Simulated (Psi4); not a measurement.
# InF3 (SMILES [F][In]([F])[F]) at revPBE/def2-SVPD (core potential)

What is the vertical electron affinity of InF3 at revPBE/def2-SVPD (core potential)? 

Program for the calculation: Psi4 1.11.

5 further runs of the same task are left out: 3 that didn't finish, 2 set aside as unsound or not needed.

## Step 1: The system as given

The species is InF3 (4 atoms), meant as a singlet with charge 0. SMILES: `[F][In]([F])[F]`. The shape is that of a PBE0-D4/def2-TZVP optimisation.

Bond lengths: F1–In2 1.918 Å, In2–F3 1.918 Å, In2–F4 1.918 Å. Angles: F1–In2–F3 120.0°, F1–In2–F4 120.0°, F3–In2–F4 120.0°.

## Step 2: Energy and gradient at revPBE/def2-SVPD (core potential)

calc.in reads:

```
memory 1.6 GB

molecule mol {
  0 1
  F     -1.305700    -0.375500     1.339800
  In     0.013900    -0.015100    -0.005100
  F      1.768100    -0.777100     0.143700
  F     -0.421000     1.107400    -1.498700
  symmetry c1
}

set globals {
  basis                def2-SVPD
  puream               true
  e_convergence        1e-09
  d_convergence        1e-08
  scf_type             pk
  dft_radial_points    99
  dft_spherical_points 590
}

e, wfn = gradient("revpbe", return_wfn=True)
oeprop(wfn, "LOWDIN_CHARGES", "DIPOLE", "MULLIKEN_CHARGES")
```

The run is started by

```bash
$ psi4 calc.in calc.out -n 1
```

calc.out, shortened:

```text
[...]
    !!!  WARNING: ECP capability is in beta. Please check occupations closely.  !!!
[...]
  Running in c1 symmetry.
[...]
  Nuclear repulsion =  195.109742762932797
[...]
  Multiplicity = 1
[...]
  Nalpha       = 24
  Nbeta        = 24
[...]
    Number of basis functions: 101
[...]
   @RKS iter   1:  -489.20761099758261   -1.02185e+00   8.48967e-03 ADIIS/DIIS
[...]
   @RKS iter  11:  -489.46851642940146   -1.55751e-11   2.85281e-09 DIIS
[...]
    Orbital Energies [Eh]
    ---------------------
    Doubly Occupied:
       1A    -24.274858     2A    -24.274828     3A    -24.274756
       4A     -4.557505     5A     -3.007806     6A     -2.995496
       7A     -2.995469     8A     -1.043664     9A     -1.039488
      10A     -1.039467    11A     -0.767235    12A     -0.767219
      13A     -0.765920    14A     -0.753966    15A     -0.753962
      16A     -0.448027    17A     -0.387397    18A     -0.387380
      19A     -0.364306    20A     -0.347121    21A     -0.347053
      22A     -0.345226    23A     -0.341858    24A     -0.341812
[...]
  @RKS Final Energy:  -489.46851642940146
   => Energetics <=
    Nuclear Repulsion Energy =            195.1097427629327967
    One-Electron Energy =               -1141.6662737569595265
    Two-Electron Energy =                 505.1671531701835534
    DFT Exchange-Correlation Energy =     -48.0791386055582990
    Empirical Dispersion Energy =           0.0000000000000000
    VV10 Nonlocal Energy =                  0.0000000000000000
    Total Energy =                       -489.4685164294014612
[...]
  -Total Gradient:
     Atom            X                  Y                   Z
    ------   -----------------  -----------------  -----------------
       1        0.019275578560     0.005195430892    -0.019537006055
       2        0.000252677216    -0.000081971177    -0.000022249091
       3       -0.025752558712     0.011285507603    -0.002338351181
       4        0.006198843706    -0.016411298700     0.021932039986
[...]
 Multipole Moments:
 ------------------------------------------------------------------------------------
     Multipole            Electronic (a.u.)      Nuclear  (a.u.)        Total (a.u.)
 ------------------------------------------------------------------------------------
 L = 1.  Multiply by 2.5417464519 to convert [e a0] to [Debye]
 Dipole X            :          0.0023480           -0.0020948            0.0002532
 Dipole Y            :         -0.0004593            0.0006983            0.0002390
 Dipole Z            :         -0.0012875            0.0006983           -0.0005892
 Magnitude           :                                                    0.0006844
[...]
  Mulliken Charges: (a.u.)
   Center  Symbol    Alpha    Beta     Spin     Total
       1     F     4.79244  4.79244  0.00000 -0.58488
       2    IN     9.61789  9.61789  0.00000  1.76422
       3     F     4.79428  4.79428  0.00000 -0.58856
       4     F     4.79539  4.79539  0.00000 -0.59078
   Total alpha = 24.00000, Total beta = 24.00000, Total charge = -0.00000
  Lowdin Charges: (a.u.)
   Center  Symbol    Alpha    Beta     Spin     Total
       1     F     4.76798  4.76798  0.00000 -0.53595
       2    IN     9.69584  9.69584  0.00000  1.60832
[...]
```

Wall time 38 s (1 thread of Intel Xeon at 2.70GHz, shared host); peak memory 0.69 GiB.

## Step 3: The doublet anion: a single-point energy at U-revPBE/def2-SVPD (core potential)

run.py reads:

```python
import psi4

psi4.set_memory('1600 MB')
psi4.set_num_threads(1)
psi4.core.set_output_file('psi4.out', False)

molecule = psi4.geometry("""
-1 2
F     -2.46741540    -0.70959216     2.53185506
In     0.02626719    -0.02853486    -0.00963760
F      3.34122476    -1.46850617     0.27155364
F     -0.79557470     2.09268271    -2.83213254
units au
symmetry c1
""")

options = {'basis': 'def2-SVPD', 'reference': 'uks', 'puream': True, 'e_convergence': 1e-09, 'd_convergence': 1e-08, 'scf_type': 'pk', 'dft_radial_points': 99, 'dft_spherical_points': 590, 'maxiter': 200}
psi4.set_options(options)

result = psi4.energy("revpbe")
print('E =', round(result, 9))
```

The run is started by

```bash
$ python run.py
```

psi4.out, shortened:

```text
[...]
    !!!  WARNING: ECP capability is in beta. Please check occupations closely.  !!!
[...]
  Running in c1 symmetry.
[...]
  Nuclear repulsion =  195.109742953161657
[...]
  Multiplicity = 2
[...]
  Nalpha       = 25
  Nbeta        = 24
[...]
    Number of basis functions: 101
[...]
   @UKS iter   1:  -489.09678295033018   -9.05928e-01   1.01714e-02 ADIIS/DIIS
[...]
   @UKS iter  13:  -489.52339880448858   -1.17666e-11   5.71074e-09 DIIS
[...]
   @S^2 Observed:                7.509726435E-01
[...]
    Orbital Energies [Eh]
    ---------------------
    Alpha Occupied:
       1A    -24.045331     2A    -24.045175     3A    -24.044839
       4A     -4.292425     5A     -2.740581     6A     -2.731841
       7A     -2.731826     8A     -0.819638     9A     -0.815573
      10A     -0.815348    11A     -0.505171    12A     -0.505150
      13A     -0.504670    14A     -0.497376    15A     -0.497368
      16A     -0.225282    17A     -0.168219    18A     -0.168132
      19A     -0.147145    20A     -0.128921    21A     -0.128620
      22A     -0.127744    23A     -0.123347    24A     -0.123180
      25A      0.043590
    Alpha Virtual:
[...]
  @UKS Final Energy:  -489.52339880448858
   => Energetics <=
    Nuclear Repulsion Energy =            195.1097429531616569
    One-Electron Energy =               -1153.1295656293416414
    Two-Electron Energy =                 516.8247163623800589
    DFT Exchange-Correlation Energy =     -48.3282924906886890
    Empirical Dispersion Energy =           0.0000000000000000
    VV10 Nonlocal Energy =                  0.0000000000000000
    Total Energy =                       -489.5233988044885791
[...]
 Multipole Moments:
 ------------------------------------------------------------------------------------
     Multipole            Electronic (a.u.)      Nuclear  (a.u.)        Total (a.u.)
 ------------------------------------------------------------------------------------
 L = 1.  Multiply by 2.5417464519 to convert [e a0] to [Debye]
 Dipole X            :         -0.0021516           -0.0020947           -0.0042463
 Dipole Y            :         -0.0102233            0.0006982           -0.0095251
 Dipole Z            :          0.0167421            0.0006982            0.0174403
 Magnitude           :                                                    0.0203205
[...]
```

Standard output:

```text
E = -489.523398804
```

Run time: 33 s. Hardware: 1 thread of Intel Xeon at 2.70GHz, shared host; peak memory 0.68 GiB.

## Step 4: What came out

At revPBE/def2-SVPD (core potential):

| quantity | value |
| --- | --- |
| singlet InF3: total energy | -489.46852 Eh |
| singlet InF3: dipole moment | 0.00 D |
| singlet InF3: HOMO energy | -9.30 eV |
| singlet InF3: LUMO energy | -4.41 eV |
| singlet InF3: HOMO–LUMO gap | 4.90 eV |
| singlet InF3: largest force on an atom | 1.451 eV/Å |
| doublet anion: total energy | -489.52340 Eh |
| doublet anion: HOMO energy (highest over α and β) | 1.19 eV |
| doublet anion: LUMO energy (lowest over α and β) | 1.69 eV |
| doublet anion: ⟨S²⟩ | 0.751 |
| vertical electron affinity (to the doublet anion) | 1.493 eV |

**Reading.** At fixed nuclei the extra electron is bound by 1.49 eV (144 kJ/mol). The largest force (singlet InF3) is 1.45 eV/Å: the shape isn't a stationary point for this species at this level. The HOMO (doublet anion) lies at positive energy, 1.19 eV, as semi-local functionals often give for anions; only total energies tell whether the electron is bound.
